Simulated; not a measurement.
Write a Python script for the program, Python API that makes energies of removing a hydrogen of C₃H₅NSe, SMILES C=C[Se]C=N. Level of theory (for the species named): PBE0, def2-TZVP basis, multiplicity 1.

```xyz
10

C    -0.6262   -1.4804   -0.9490
C    -0.2051   -1.2922    0.2750
Se    1.4844   -0.4815    0.5638
C     0.7855    1.2625    0.7275
N     0.5820    1.9827   -0.3261
H    -1.6455   -1.8770   -1.1232
H    -0.0714   -1.0965   -1.8124
H    -0.7468   -1.6124    1.1183
H     0.3746    1.6194    1.7426
H     0.1514    2.9242   -0.2135
```

`bde.py`:
```python
"""X-H bond energies of C3H5NSe without relaxation."""

import dft


def energy(molecule, charge=0, unpaired=0):
    calc = (
        molecule.calculation()
        .basis(gaussian="def2-TZVP")
        .functional("pbe0")
    )
    if charge:
        calc = calc.charge(charge)
    if unpaired:
        calc = calc.spin("collinear", total=unpaired)
    return calc.run().report["free_energy_ev"]

def without(molecule, index):
    rest = dft.Crystal.molecule()
    for i, site in enumerate(molecule.cartesian_sites):
        if i != index:
            rest = rest.atom(site.symbol, site.position_ang)
    return rest


def main() -> None:
    geometry_ang = [
        ("C", (-0.6262, -1.4804, -0.949)),
        ("C", (-0.2051, -1.2922, 0.275)),
        ("Se", (1.4844, -0.4815, 0.5638)),
        ("C", (0.7855, 1.2625, 0.7275)),
        ("N", (0.582, 1.9827, -0.3261)),
        ("H", (-1.6455, -1.877, -1.1232)),
        ("H", (-0.0714, -1.0965, -1.8124)),
        ("H", (-0.7468, -1.6124, 1.1183)),
        ("H", (0.3746, 1.6194, 1.7426)),
        ("H", (0.1514, 2.9242, -0.2135)),
    ]
    mol = dft.Crystal.molecule()
    for symbol, xyz in geometry_ang:
        mol = mol.atom(symbol, xyz)

    whole = energy(mol, 0)
    hydrogen = energy(dft.Crystal.molecule().atom("H", (0, 0, 0)), 0, 1)
    print(f"E(molecule) = {whole:.5f} eV, E(H) = {hydrogen:.5f} eV")
    for index in [6, 7, 8]:
        radical = energy(without(mol, index), 0, 1)
        print(f"H{index}: homolysis {23.060548 * (radical + hydrogen - whole):.1f} kcal/mol")


if __name__ == "__main__":
    main()
```

`python bde.py` gives:
```text
E(molecule) = -70018.35334 eV, E(H) = -13.63389 eV
H6: homolysis 117.5 kcal/mol
H7: homolysis 108.4 kcal/mol
H8: homolysis 93.5 kcal/mol
```

Total energies depend on the basis set; only differences at equal settings carry meaning. The geometry is a force-field or estimated start, not a minimum of this method, and the basis set is short of its limit. All parts are taken at fixed geometry, without zero-point energy. The spin-orbit lowering of heavy atoms is left out. Wall time of the script: 62 s on 1 thread of Arm Neoverse V2, with other jobs on the host, peak memory 0.64 GiB.
